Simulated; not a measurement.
# CsW: one candidate structure, part 2 of 4

Where does CsW go from the start given, AuCd (B19) type (Pmma, No. 51)?

DFT PBE, scalar-relativistic, plane waves, PAW. The steps go on from the part before.

### 3 Rough relaxation on the coarse mesh

Changes to input.yaml since step 2:

```diff
@@ -13,3 +13,3 @@
 kpoints:
-  mp_grid: { grid: [4, 6, 4] }
+  mp_grid: { grid: [4, 4, 4] }
 hamiltonian:
@@ -23 +23,6 @@
   eigenvalues: true
+relax:
+  adjacent_minimum: "off"
+  f_tol: 0.04
+  max_steps: 70
+  cell: { stress_tol: 0.4 }
```

The run is started by

```sh
dft run input.yaml --threads 1 --pin off --max-ram 2560MiB --backend cpu --events-out ev --progress --plain --runs-dir out
```

The program printed:

```text
Warning: RAYON_NUM_THREADS=1 ignored (pool sized by the plan → 1); use --threads N
Engine: dft, aarch64-unknown-linux-gnu
Pseudopotentials: kind: paw
Pseudopotential: Cs, paw, valence charge 9, recommended cutoff 420 eV (normal), Cs.paw
Pseudopotential: W, paw, valence charge 14, recommended cutoff 420 eV (normal), W.paw
Functional definition: PBE
  parameter kappa = 0.804
  parameter beta = 0.06672455060314922
  exchange = pbe_x(kappa = kappa, mu = beta*pi^2/3)
  correlation = pbe_c(beta = beta)
Crystal: 4 atoms, lattice volume = 123.366 Å³
Basis set: ecut = 420 eV, 2413 PW (Γ), exchange–correlation on 80×54×80 points (8 copies of the dense FFT grid, shifted against one another)
Bands: 28, of which v1, the nominal top of the filled ones, is band 23 counted from 1 (22 counted from 0)
Symmetry: 8 space group operations
Space group: Pmma (ITA 51), of the structure as read, at distance tolerance 5.0e-5 Å
k-points: 27 of 64
Non-local potential: Cs, projectors of the file, l = 0: 3, l = 1: 2, l = 2: 2, l = 3: 2
Non-local potential: W, projectors of the file, l = 0: 3, l = 1: 2, l = 2: 2, l = 3: 1
PAW form: soft (Blöchl's): semilocal exchange-correlation on the pseudo side does not see the compensation charge
PAW one-centre angular grid: Cs, 194 points (default); XC on 64 Gauss nodes
PAW one-centre angular grid: W, 590 points (default); XC on 64 Gauss nodes
Initial density: superposition of atomic densities (neutral atoms: chi_scale 0, normalization atom), corrected by the library's trained network
Initial wavefunctions: pseudopotential atomic-orbital guess
Functional: x = pbe(κ = 0.804, μ = 0.2195149727645171), c = pbe(β = 0.06672455060314922)
SCF iter   1: F=—  HF=-32097.822934 eV  |F-HF|=—  |Δ(HF+E_count)|=         —  Δρ=8.26e-3  dr2=7.99e-2  ethr=1.77e-3  ⟨swp⟩=5.7  Hψ=3350  notcnv=0
preconditioner: auto → Kerker (q_TF=auto, 2.315 Å⁻¹)  [metal: Δε(μ)=0.019 eV  Ē_g=5.187 eV  σ=0.100 eV  W_gap=0.11  n_scr=30 (ndim 8)  ℏωp=17.0 eV  f_vac=0.000  D(μ)=12.29/eV (n_scr^D=160)]
SCF iter   2: F=—  HF=-32097.809760 eV  |F-HF|=—  |Δ(HF+E_count)|=   1.32e-2  Δρ=3.76e-3  dr2=1.76e-2  ethr=1.74e-4  ⟨swp⟩=1.0  Hψ=972  notcnv=0
SCF iter   3: F=—  HF=-32097.806995 eV  |F-HF|=—  |Δ(HF+E_count)|=   2.76e-3  Δρ=1.08e-3  dr2=1.34e-3  ethr=3.83e-5  ⟨swp⟩=2.0  Hψ=872  notcnv=0
SCF iter   4: F=—  HF=-32097.806867 eV  |F-HF|=—  |Δ(HF+E_count)|=   1.29e-4  Δρ=2.16e-4  dr2=6.02e-5  ethr=2.91e-6  ⟨swp⟩=2.3  Hψ=1041  notcnv=0
SCF iter   5: F=—  HF=-32097.806874 eV  |F-HF|=—  |Δ(HF+E_count)|=   6.97e-6  Δρ=6.69e-5  dr2=4.40e-6  ethr=1.31e-7  ⟨swp⟩=2.4  Hψ=1112  notcnv=0
SCF iter   6: F=—  HF=-32097.806875 eV  |F-HF|=—  |Δ(HF+E_count)|=   8.76e-7  Δρ=1.91e-5  dr2=3.56e-7  ethr=9.57e-9  ⟨swp⟩=2.5  Hψ=1411  notcnv=0
SCF iter   7: F=-32097.806875 eV  HF=-32097.806875 eV  |F-HF|=3.79e-9  |Δ(HF+E_count)|=   5.49e-8  Δρ=4.38e-6  dr2=2.56e-8  ethr=2.17e-10  ⟨swp⟩=4.8  Hψ=2782  notcnv=0
SCF 1 converged in 7 iterations: F = -32097.806875 eV  dr2 = 2.56e-8
relax step   1: F+E_penalty+E_count = -32097.80687468 eV  Δ(F+E_penalty+E_count) = +0.000e0 eV  max|allowed force component| = 2.048e0 eV/Å  Δτ_max = 0.0000 Å  P = -3.797 GPa  Ω = 123.366 Å³  (7 SCF iters, dr2 threshold 1.00e-7 eV, accepted)
Crystal: 4 atoms, lattice volume = 119.273 Å³
Basis set: ecut = 420 eV, 2337 PW (Γ), exchange–correlation on 80×54×80 points (8 copies of the dense FFT grid, shifted against one another)
Initial density: handed on by an earlier stage of this run
Initial wavefunctions: those handed on with the density
iter 1 solved again at ethr=3.15e-4 eV; its pass at ethr=3.10e-3 eV (dr2=1.45e-1 eV) is discarded
SCF iter   1: F=—  HF=-32098.823909 eV  |F-HF|=—  |Δ(HF+E_count)|=         —  Δρ=1.23e-2  dr2=1.49e-1  ethr=3.15e-4  ⟨swp⟩=1.0  Hψ=3874  notcnv=0
preconditioner: auto → Kerker (q_TF=auto, 2.328 Å⁻¹)  [metal: Δε(μ)=0.006 eV  Ē_g=5.359 eV  σ=0.100 eV  W_gap=0.04  n_scr=30 (ndim 8)  ℏωp=17.3 eV  f_vac=0.000  D(μ)=9.91/eV (n_scr^D=120)]
SCF iter   2: F=—  HF=-32098.801087 eV  |F-HF|=—  |Δ(HF+E_count)|=   2.28e-2  Δρ=6.70e-3  dr2=3.77e-2  ethr=3.15e-4  ⟨swp⟩=1.0  Hψ=756  notcnv=0
SCF iter   3: F=—  HF=-32098.795917 eV  |F-HF|=—  |Δ(HF+E_count)|=   5.17e-3  Δρ=1.04e-3  dr2=2.23e-3  ethr=8.20e-5  ⟨swp⟩=2.2  Hψ=1269  notcnv=0
SCF iter   4: F=—  HF=-32098.795889 eV  |F-HF|=—  |Δ(HF+E_count)|=   2.82e-5  Δρ=3.33e-4  dr2=1.64e-4  ethr=4.84e-6  ⟨swp⟩=2.0  Hψ=949  notcnv=0
SCF iter   5: F=—  HF=-32098.795877 eV  |F-HF|=—  |Δ(HF+E_count)|=   1.22e-5  Δρ=1.01e-4  dr2=1.48e-5  ethr=3.56e-7  ⟨swp⟩=2.8  Hψ=1351  notcnv=0
SCF iter   6: F=—  HF=-32098.795878 eV  |F-HF|=—  |Δ(HF+E_count)|=   1.23e-6  Δρ=3.12e-5  dr2=1.90e-6  ethr=3.22e-8  ⟨swp⟩=2.6  Hψ=1232  notcnv=0
SCF iter   7: F=-32098.795878 eV  HF=-32098.795878 eV  |F-HF|=1.05e-8  |Δ(HF+E_count)|=   3.93e-8  Δρ=7.96e-6  dr2=8.30e-8  ethr=8.70e-10  ⟨swp⟩=5.0  Hψ=2983  notcnv=0
SCF 2 converged in 7 iterations: F = -32098.795878 eV  dr2 = 8.30e-8
relax step   2: F+E_penalty+E_count = -32098.79587792 eV  Δ(F+E_penalty+E_count) = -9.890e-1 eV  max|allowed force component| = 2.265e0 eV/Å  Δτ_max = 0.1988 Å  P = -3.415 GPa  Ω = 119.273 Å³  energy of the carried Pulay correction = +2.943e-4 eV  (7 SCF iters, dr2 threshold 4.00e-7 eV, accepted)
Crystal: 4 atoms, lattice volume = 116.271 Å³
Basis set: ecut = 420 eV, 2281 PW (Γ), exchange–correlation on 80×54×80 points (8 copies of the dense FFT grid, shifted against one another)
iter 1 solved again at ethr=7.53e-4 eV; its pass at ethr=3.10e-3 eV (dr2=3.47e-1 eV) is discarded
SCF iter   1: F=—  HF=-32099.885638 eV  |F-HF|=—  |Δ(HF+E_count)|=         —  Δρ=1.57e-2  dr2=3.54e-1  ethr=7.53e-4  ⟨swp⟩=1.0  Hψ=4021  notcnv=0
preconditioner: auto → Kerker (q_TF=auto, 2.338 Å⁻¹)  [metal: Δε(μ)=0.033 eV  Ē_g=5.675 eV  σ=0.100 eV  W_gap=0.18  n_scr=30 (ndim 8)  ℏωp=17.6 eV  f_vac=0.000  D(μ)=7.15/eV (n_scr^D=68)]
SCF iter   2: F=—  HF=-32099.833047 eV  |F-HF|=—  |Δ(HF+E_count)|=   5.26e-2  Δρ=8.30e-3  dr2=9.02e-2  ethr=7.53e-4  ⟨swp⟩=2.0  Hψ=849  notcnv=0
SCF iter   3: F=—  HF=-32099.819097 eV  |F-HF|=—  |Δ(HF+E_count)|=   1.39e-2  Δρ=9.69e-4  dr2=9.72e-4  ethr=1.96e-4  ⟨swp⟩=2.4  Hψ=1346  notcnv=0
SCF iter   4: F=—  HF=-32099.819304 eV  |F-HF|=—  |Δ(HF+E_count)|=   2.08e-4  Δρ=2.22e-4  dr2=6.16e-5  ethr=2.11e-6  ⟨swp⟩=2.1  Hψ=1066  notcnv=0
SCF iter   5: F=—  HF=-32099.819313 eV  |F-HF|=—  |Δ(HF+E_count)|=   8.69e-6  Δρ=5.39e-5  dr2=3.17e-6  ethr=1.34e-7  ⟨swp⟩=2.7  Hψ=1319  notcnv=0
SCF iter   6: F=-32099.819314 eV  HF=-32099.819314 eV  |F-HF|=6.43e-8  |Δ(HF+E_count)|=   9.00e-7  Δρ=1.65e-5  dr2=2.77e-7  ethr=8.70e-10  ⟨swp⟩=6.4  Hψ=3222  notcnv=0
SCF 3 converged in 6 iterations: F = -32099.819314 eV  dr2 = 2.77e-7
relax step   3: F+E_penalty+E_count = -32099.81931412 eV  Δ(F+E_penalty+E_count) = -1.023e0 eV  max|allowed force component| = 1.725e0 eV/Å  Δτ_max = 0.1998 Å  P = -2.300 GPa  Ω = 116.271 Å³  energy of the carried Pulay correction = +5.166e-4 eV  (6 SCF iters, dr2 threshold 4.00e-7 eV, accepted)
[... from here on, the SCF cycles and remarks between the steps are left out ...]
relax step   4: F+E_penalty+E_count = -32100.63039611 eV  Δ(F+E_penalty+E_count) = -8.111e-1 eV  max|allowed force component| = 7.891e-1 eV/Å  Δτ_max = 0.1903 Å  P = +0.608 GPa  Ω = 113.526 Å³  energy of the carried Pulay correction = +7.247e-4 eV  (7 SCF iters, dr2 threshold 4.00e-7 eV, accepted)
relax step   5: F+E_penalty+E_count = -32101.42088896 eV  Δ(F+E_penalty+E_count) = -7.905e-1 eV  max|allowed force component| = 7.188e-1 eV/Å  Δτ_max = 0.1240 Å  P = +3.095 GPa  Ω = 112.543 Å³  energy of the carried Pulay correction = +8.005e-4 eV  (7 SCF iters, dr2 threshold 4.00e-7 eV, accepted)
relax step   6: F+E_penalty+E_count = -32102.01519544 eV  Δ(F+E_penalty+E_count) = -5.943e-1 eV  max|allowed force component| = 3.106e-1 eV/Å  Δτ_max = 0.0558 Å  P = +3.147 GPa  Ω = 113.614 Å³  energy of the carried Pulay correction = +7.180e-4 eV  (7 SCF iters, dr2 threshold 4.00e-7 eV, accepted)
relax step   7: F+E_penalty+E_count = -32102.51006605 eV  Δ(F+E_penalty+E_count) = -4.949e-1 eV  max|allowed force component| = 1.457e-1 eV/Å  Δτ_max = 0.0130 Å  P = +2.232 GPa  Ω = 114.954 Å³  energy of the carried Pulay correction = +6.159e-4 eV  (6 SCF iters, dr2 threshold 4.00e-7 eV, accepted)
relax step   8: F+E_penalty+E_count = -32102.96992759 eV  Δ(F+E_penalty+E_count) = -4.599e-1 eV  max|allowed force component| = 8.294e-2 eV/Å  Δτ_max = 0.0184 Å  P = +2.020 GPa  Ω = 115.769 Å³  energy of the carried Pulay correction = +5.543e-4 eV  (6 SCF iters, dr2 threshold 4.00e-7 eV, accepted)
relax step   9: F+E_penalty+E_count = -32103.35844598 eV  Δ(F+E_penalty+E_count) = -3.885e-1 eV  max|allowed force component| = 2.032e-1 eV/Å  Δτ_max = 0.0154 Å  P = +1.724 GPa  Ω = 116.401 Å³  energy of the carried Pulay correction = +5.069e-4 eV  (6 SCF iters, dr2 threshold 4.00e-7 eV, accepted)
relax step  10: F+E_penalty+E_count = -32103.64691718 eV  Δ(F+E_penalty+E_count) = -2.885e-1 eV  max|allowed force component| = 5.238e-2 eV/Å  Δτ_max = 0.0273 Å  P = +1.593 GPa  Ω = 117.096 Å³  energy of the carried Pulay correction = +4.550e-4 eV  (6 SCF iters, dr2 threshold 4.00e-7 eV, accepted)
relax step  11: F+E_penalty+E_count = -32103.79470729 eV  Δ(F+E_penalty+E_count) = -1.478e-1 eV  max|allowed force component| = 1.806e-1 eV/Å  Δτ_max = 0.0191 Å  P = +0.575 GPa  Ω = 118.623 Å³  energy of the carried Pulay correction = +3.420e-4 eV  (6 SCF iters, dr2 threshold 4.00e-7 eV, accepted)
relax step  12: F+E_penalty+E_count = -32103.81415985 eV  Δ(F+E_penalty+E_count) = -1.945e-2 eV  max|allowed force component| = 9.120e-2 eV/Å  Δτ_max = 0.0129 Å  P = -0.119 GPa  Ω = 119.118 Å³  energy of the carried Pulay correction = +3.057e-4 eV  (6 SCF iters, dr2 threshold 4.00e-7 eV, accepted)
relax step  13: F+E_penalty+E_count = -32103.81504829 eV  Δ(F+E_penalty+E_count) = -8.884e-4 eV  max|allowed force component| = 1.443e-2 eV/Å  Δτ_max = 0.0049 Å  P = -0.033 GPa  Ω = 119.161 Å³  energy of the carried Pulay correction = +3.025e-4 eV  (6 SCF iters, dr2 threshold 4.00e-7 eV, accepted)
relax step  14: F+E_penalty+E_count = -32104.10703905 eV  Δ(F+E_penalty+E_count) = -2.920e-1 eV  max|allowed force component| = 3.475e-2 eV/Å  Δτ_max = 0.0000 Å  P = +2.576 GPa  Ω = 119.161 Å³  stress off target by 7.31e0 GPa  SCF on the basis re-selected at this cell (its energy is not comparable with the rows above)  (7 SCF iters)
relax step  15: F+E_penalty+E_count = -32104.27451922 eV  Δ(F+E_penalty+E_count) = -1.675e-1 eV  max|allowed force component| = 7.676e-2 eV/Å  Δτ_max = 0.0403 Å  P = +1.930 GPa  Ω = 122.613 Å³  energy of the carried Pulay correction = -3.197e-4 eV  (7 SCF iters, dr2 threshold 4.00e-7 eV, accepted)
relax step  16: F+E_penalty+E_count = -32104.39483950 eV  Δ(F+E_penalty+E_count) = -1.203e-1 eV  max|allowed force component| = 1.024e-1 eV/Å  Δτ_max = 0.0398 Å  P = +1.442 GPa  Ω = 126.263 Å³  energy of the carried Pulay correction = -6.490e-4 eV  (8 SCF iters, dr2 threshold 4.00e-7 eV, accepted)
relax step  17: F+E_penalty+E_count = -32104.48305300 eV  Δ(F+E_penalty+E_count) = -8.821e-2 eV  max|allowed force component| = 8.575e-2 eV/Å  Δτ_max = 0.0377 Å  P = +1.018 GPa  Ω = 130.046 Å³  energy of the carried Pulay correction = -9.815e-4 eV  (8 SCF iters, dr2 threshold 4.00e-7 eV, accepted)
relax step  18: F+E_penalty+E_count = -32104.54536137 eV  Δ(F+E_penalty+E_count) = -6.231e-2 eV  max|allowed force component| = 5.798e-2 eV/Å  Δτ_max = 0.0379 Å  P = +0.780 GPa  Ω = 133.692 Å³  energy of the carried Pulay correction = -1.292e-3 eV  (8 SCF iters, dr2 threshold 4.00e-7 eV, accepted)
relax step  19: F+E_penalty+E_count = -32104.58647603 eV  Δ(F+E_penalty+E_count) = -4.111e-2 eV  max|allowed force component| = 4.783e-2 eV/Å  Δτ_max = 0.0417 Å  P = +0.416 GPa  Ω = 137.929 Å³  energy of the carried Pulay correction = -1.642e-3 eV  (8 SCF iters, dr2 threshold 4.00e-7 eV, accepted)
relax step  20: F+E_penalty+E_count = -32104.61052578 eV  Δ(F+E_penalty+E_count) = -2.405e-2 eV  max|allowed force component| = 4.554e-2 eV/Å  Δτ_max = 0.0349 Å  P = +0.264 GPa  Ω = 141.449 Å³  energy of the carried Pulay correction = -1.923e-3 eV  (7 SCF iters, dr2 threshold 4.00e-7 eV, accepted)
relax step  21: F+E_penalty+E_count = -32104.61491750 eV  Δ(F+E_penalty+E_count) = -4.392e-3 eV  max|allowed force component| = 6.625e-2 eV/Å  Δτ_max = 0.0180 Å  P = +0.009 GPa  Ω = 143.931 Å³  energy of the carried Pulay correction = -2.118e-3 eV  (6 SCF iters, dr2 threshold 4.00e-7 eV, accepted)
relax step  22: F+E_penalty+E_count = -32104.61521184 eV  Δ(F+E_penalty+E_count) = -2.943e-4 eV  max|allowed force component| = 2.906e-3 eV/Å  Δτ_max = 0.0050 Å  P = -0.009 GPa  Ω = 144.189 Å³  energy of the carried Pulay correction = -2.138e-3 eV  (5 SCF iters, dr2 threshold 2.74e-7 eV, accepted)
relax step  23: F+E_penalty+E_count = -32104.64974549 eV  Δ(F+E_penalty+E_count) = -3.453e-2 eV  max|allowed force component| = 8.224e-3 eV/Å  Δτ_max = 0.0000 Å  P = +0.359 GPa  Ω = 144.189 Å³  stress off target by 9.70e-1 GPa  SCF on the basis re-selected at this cell (its energy is not comparable with the rows above)  (6 SCF iters)
relax step  24: F+E_penalty+E_count = -32104.67190886 eV  Δ(F+E_penalty+E_count) = -2.216e-2 eV  max|allowed force component| = 1.165e-2 eV/Å  Δτ_max = 0.0429 Å  P = +0.253 GPa  Ω = 148.397 Å³  energy of the carried Pulay correction = -3.255e-4 eV  (8 SCF iters, dr2 threshold 4.00e-7 eV, accepted)
relax step  25: F+E_penalty+E_count = -32104.68732486 eV  Δ(F+E_penalty+E_count) = -1.542e-2 eV  max|allowed force component| = 1.057e-2 eV/Å  Δτ_max = 0.0385 Å  P = +0.252 GPa  Ω = 152.272 Å³  energy of the carried Pulay correction = -6.348e-4 eV  (7 SCF iters, dr2 threshold 4.00e-7 eV, accepted)
relax step  26: F+E_penalty+E_count = -32104.69692244 eV  Δ(F+E_penalty+E_count) = -9.598e-3 eV  max|allowed force component| = 1.907e-2 eV/Å  Δτ_max = 0.0363 Å  P = +0.121 GPa  Ω = 156.405 Å³  energy of the carried Pulay correction = -9.761e-4 eV  (8 SCF iters, dr2 threshold 4.00e-7 eV, accepted)
relax step  27: F+E_penalty+E_count = -32104.70187053 eV  Δ(F+E_penalty+E_count) = -4.948e-3 eV  max|allowed force component| = 7.373e-3 eV/Å  Δτ_max = 0.0356 Å  P = +0.060 GPa  Ω = 160.440 Å³  energy of the carried Pulay correction = -1.318e-3 eV  (9 SCF iters, accepted)
relax step  28: F+E_penalty+E_count = -32104.70273978 eV  Δ(F+E_penalty+E_count) = -8.692e-4 eV  max|allowed force component| = 1.241e-2 eV/Å  Δτ_max = 0.0246 Å  P = +0.041 GPa  Ω = 163.248 Å³  energy of the carried Pulay correction = -1.563e-3 eV  (10 SCF iters, accepted)
Basis set: ecut = 420 eV, 3185 PW (Γ), exchange–correlation on 64×48×160 points (8 copies of the dense FFT grid, shifted against one another)
iter 1 solved again at ethr=2.31e-6 eV; its pass at ethr=3.10e-3 eV (dr2=1.06e-3 eV) is discarded
SCF iter   1: F=—  HF=-32104.705375 eV  |F-HF|=—  |Δ(HF+E_count)|=         —  Δρ=1.71e-4  dr2=4.59e-6  ethr=2.31e-6  ⟨swp⟩=2.9  Hψ=5379  notcnv=0
eigensolver tolerance schedule: the retry pair's looser diagonalisation over-reported the residual by 230.67 of it (diagonalisation noise at 0.21 of the residual, at the tolerance the schedule requests for it); recorded, not acted on — ethr = c·dr2/N_el stays at c = 1.0e-1
preconditioner: auto → LDOS  [metal: Δε(μ)=0.087 eV  Ē_g=6.709 eV  σ=0.100 eV  W_gap=0.45  n_scr=26 (ndim 8)  ℏωp=14.8 eV  f_vac=0.201  D(μ)=2.81/eV (n_scr^D=12)  β→1.0]
SCF iter   2: F=—  HF=-32104.705807 eV  |F-HF|=—  |Δ(HF+E_count)|=   4.32e-4  Δρ=1.24e-5  dr2=2.46e-6  ethr=9.97e-9  ⟨swp⟩=2.0  Hψ=1166  notcnv=0
SCF iter   3: F=—  HF=-32104.705807 eV  |F-HF|=—  |Δ(HF+E_count)|=   2.24e-7  Δρ=4.41e-6  dr2=4.84e-8  ethr=5.35e-9  ⟨swp⟩=1.7  Hψ=807  notcnv=0
SCF iter   4: F=—  HF=-32104.705807 eV  |F-HF|=—  |Δ(HF+E_count)|=   6.75e-8  Δρ=1.63e-6  dr2=4.18e-8  ethr=1.05e-10  ⟨swp⟩=2.1  Hψ=1302  notcnv=0
SCF iter   5: F=—  HF=-32104.705807 eV  |F-HF|=—  |Δ(HF+E_count)|=   2.27e-9  Δρ=8.52e-7  dr2=1.22e-8  ethr=9.09e-11  ⟨swp⟩=1.0  Hψ=757  notcnv=0
SCF iter   6: F=-32104.705807 eV  HF=-32104.705807 eV  |F-HF|=5.89e-10  |Δ(HF+E_count)|=  3.75e-10  Δρ=1.95e-7  dr2=7.86e-10  ethr=5.57e-12  ⟨swp⟩=3.5  Hψ=2709  notcnv=0
SCF 29 converged in 6 iterations: F = -32104.705807 eV  dr2 = 7.86e-10
relax step  29: F+E_penalty+E_count = -32104.70580687 eV  Δ(F+E_penalty+E_count) = -3.067e-3 eV  max|allowed force component| = 1.113e-2 eV/Å  Δτ_max = 0.0000 Å  P = +0.064 GPa  Ω = 163.248 Å³  stress off target by 9.09e-2 GPa  SCF on the basis re-selected at this cell (its energy is not comparable with the rows above)  (6 SCF iters)
basis re-selected at this cell: Δ(F+E_penalty+E_count) = -3.067e-3 eV, ΔP = +0.022 GPa vs the last step (what re-selecting the basis moved, of the pressure what is left beyond the Pulay correction that the steps carried, after the strain that the cell walked since its last selection, with what the two solves' SCF thresholds leave and, on support functions, any second-order correction that the steps lacked; it is no measure of the basis error at this ecutwfc). The dense FFT grid was sized anew with the basis: this SCF ran on 32×24×80 points, the steps before it on 32×24×72, so part of this shift can come from that change (see relax.cell in the input reference). This SCF's stress stands 9.09e-2 GPa from its target on what of the cell is left free (relax.cell.stress_tol is 4.00e-1 GPa) and its largest allowed force component is 1.11e-2 eV/Å (relax.f_tol is 4.00e-2 eV/Å): within both
SCF converged after 6 iterations
Free energy (F): -32104.705807 eV
Harris-Foulkes:  -32104.705807 eV  (|F-HF|=5.89e-10)
Internal energy: -32104.691723 eV  (E = F + TS)
E sigma→0 (E₀):  -32104.698765 eV
Entropy (-TS):   -0.014084 eV (-3.521 meV/atom)
Fermi energy:    8.089667 eV
--- Per-component energies (eV) ---
  E_band       = -612.011124
  E_kinetic    = 1179.810928
  E_local      = -7013.266642  (includes V_loc(G=0)·N_el)
  E_nonlocal   = 69.666279
  E_hartree    = 3084.138387
  E_xc         = -877.363095
  E_vxc        = -724.094482  (∫ρ·V_xc dr)
  E_paw        = -27259.695910  (= ΣΔE_a)
  E_vpaw       = -292.406490  (= ΣTr[D̂ρ^β])
  E_aug_tail   = -0.000124  (compensation charges beyond the density's cutoff)
  E_ewald      = -1287.981545
  E_smearing   = -0.014084  (= −TS)
  E_closure    = 0.000000  (closes the sum)
  Σ components = -32104.705807   (vs F -32104.705807, Δ=0.00e0)
--- Forces (eV/Å), atoms counted from 1 ---
  atom   1  Cs     0.00000000     0.00000000    -0.00366353
  atom   2  Cs    -0.00000000     0.00000000     0.00366353
  atom   3  W     -0.00000000     0.00000000     0.01113281
  atom   4  W      0.00000000     0.00000000    -0.01113281
  max |Σ_I F_I| component: 0.00e0 eV/Å
--- Stress (GPa, compression-positive) ---
        0.016322      -0.000000       0.000000
       -0.000000       0.083323      -0.000000
        0.000000      -0.000000       0.090917
  P = ⅓ Tr σ = 0.0635 GPa (0.635 kbar)
--- Band table (eV; the first three rows and the last of 27) ---
  k-point 0: bands = ["-65.5369", "-65.2753", "-30.8586", "-29.6848", "-29.6790", "-29.6733", "-29.3718", "-28.6096", "-15.3712", "-15.3678", "-2.3183", "-2.1605", "-1.9683", "-1.9662", "0.2505", "0.2525", "2.7661", "5.4189", "6.4741", "6.7444", "6.8373", "7.2193", "7.2968", "7.9513", "8.2307", "9.2327", "9.4468", "9.6018"]
  k-point 1: bands = ["-65.5369", "-65.2753", "-30.8586", "-29.6849", "-29.6790", "-29.6733", "-29.3718", "-28.6096", "-15.3708", "-15.3683", "-2.3001", "-2.1806", "-1.9714", "-1.9631", "0.2499", "0.2532", "2.7805", "5.4189", "6.4130", "6.8126", "6.8348", "7.2141", "7.2193", "7.6769", "8.7080", "9.2352", "9.4467", "9.4982"]
  k-point 2: bands = ["-65.5369", "-65.2753", "-30.8586", "-29.6848", "-29.6790", "-29.6733", "-29.3718", "-28.6096", "-15.3700", "-15.3690", "-2.2717", "-2.2109", "-1.9731", "-1.9614", "0.2494", "0.2536", "2.7951", "5.4189", "6.3584", "6.8324", "6.9208", "7.0645", "7.2193", "7.5957", "9.0799", "9.2377", "9.3555", "9.4467"]
  k-point 26: bands = ["-65.3994", "-65.3994", "-30.1508", "-30.1508", "-29.7244", "-29.7244", "-29.2564", "-29.2564", "-14.5290", "-14.5290", "-4.0401", "-4.0401", "-1.5602", "-1.5602", "-1.3265", "-1.3265", "5.5008", "5.5008", "5.6884", "5.6884", "6.9716", "6.9716", "7.9066", "7.9066", "8.8946", "8.8946", "10.3501", "10.3501"]
--- Relaxed structure (26 steps of the walk, 26 accepted, 3 SCFs on fresh bases) ---
  F+E_penalty+E_count = -32104.70580687 eV   max|allowed force component| = 1.113e-2 eV/Å   (the final SCF, on the basis selected at the relaxed cell)
  cell:  # Å, volume = 163.2485 Å³
    - [4.553028488066105, 0.0, 0.0]
    - [0.0, 3.1714913766614847, 0.0]
    - [0.0, 0.0, 11.305381183977296]
  atoms:
    - { symbol: Cs, position: [0.7500000000000001, -2.003899634188356e-36, 0.7349658466157603] }
    - { symbol: Cs, position: [0.25, -3.607019341539041e-36, 0.2650341533842397] }
    - { symbol: W, position: [0.7500000000000001, 0.5, 0.03506416912303246] }
    - { symbol: W, position: [0.25, 0.5, 0.9649358308769677] }
```

It took 3 min on 1 thread of Arm Neoverse V1, shared host; peak memory 0.45 GiB.

The steps of the relaxation:

```csv
step,E - E(step 1) (eV/cell),largest force component (eV/Å),pressure (GPa),volume (Å³)
1,0.0000,2.0485,-3.80,123.37
2,-0.9890,2.2649,-3.41,119.27
3,-2.0124,1.7247,-2.30,116.27
4,-2.8235,0.7891,0.61,113.53
5,-3.6140,0.7188,3.10,112.54
6,-4.2083,0.3106,3.15,113.61
7,-4.7032,0.1457,2.23,114.95
8,-5.1631,0.0829,2.02,115.77
9,-5.5516,0.2032,1.72,116.40
10,-5.8400,0.0524,1.59,117.10
11,-5.9878,0.1806,0.58,118.62
12,-6.0073,0.0912,-0.12,119.12
13,-6.0082,0.0144,-0.03,119.16
14,-6.3002,0.0348,2.58,119.16
15,-6.4676,0.0768,1.93,122.61
16,-6.5880,0.1024,1.44,126.26
17,-6.6762,0.0857,1.02,130.05
18,-6.7385,0.0580,0.78,133.69
19,-6.7796,0.0478,0.42,137.93
20,-6.8037,0.0455,0.26,141.45
21,-6.8080,0.0662,0.01,143.93
22,-6.8083,0.0029,-0.01,144.19
23,-6.8429,0.0082,0.36,144.19
24,-6.8650,0.0116,0.25,148.40
25,-6.8805,0.0106,0.25,152.27
26,-6.8900,0.0191,0.12,156.41
27,-6.8950,0.0074,0.06,160.44
28,-6.8959,0.0124,0.04,163.25
29,-6.8989,0.0111,0.06,163.25
```

Step 1 is the start. Steps 14, 23, 29 each repeat the geometry before them on a plane-wave basis chosen anew, so the energy can jump there without any move.

|  | before | after | change |
| --- | --- | --- | --- |
| a (Å) | 5.673 | 4.553 | -19.7 % |
| b (Å) | 3.754 | 3.171 | -15.5 % |
| c (Å) | 5.792 | 11.305 | +95.2 % |
| volume (Å³/atom) | 30.84 | 40.81 | +32.3 % |
| shortest distance (Å) | 3.446 | 2.411 | -30.1 % |
| space group (0.01 Å) | Pmma | Pmma | same |

Forces and stress were held to the start's 8 operations: a distortion of lower symmetry was not tested.

[end of part 2 of 4]
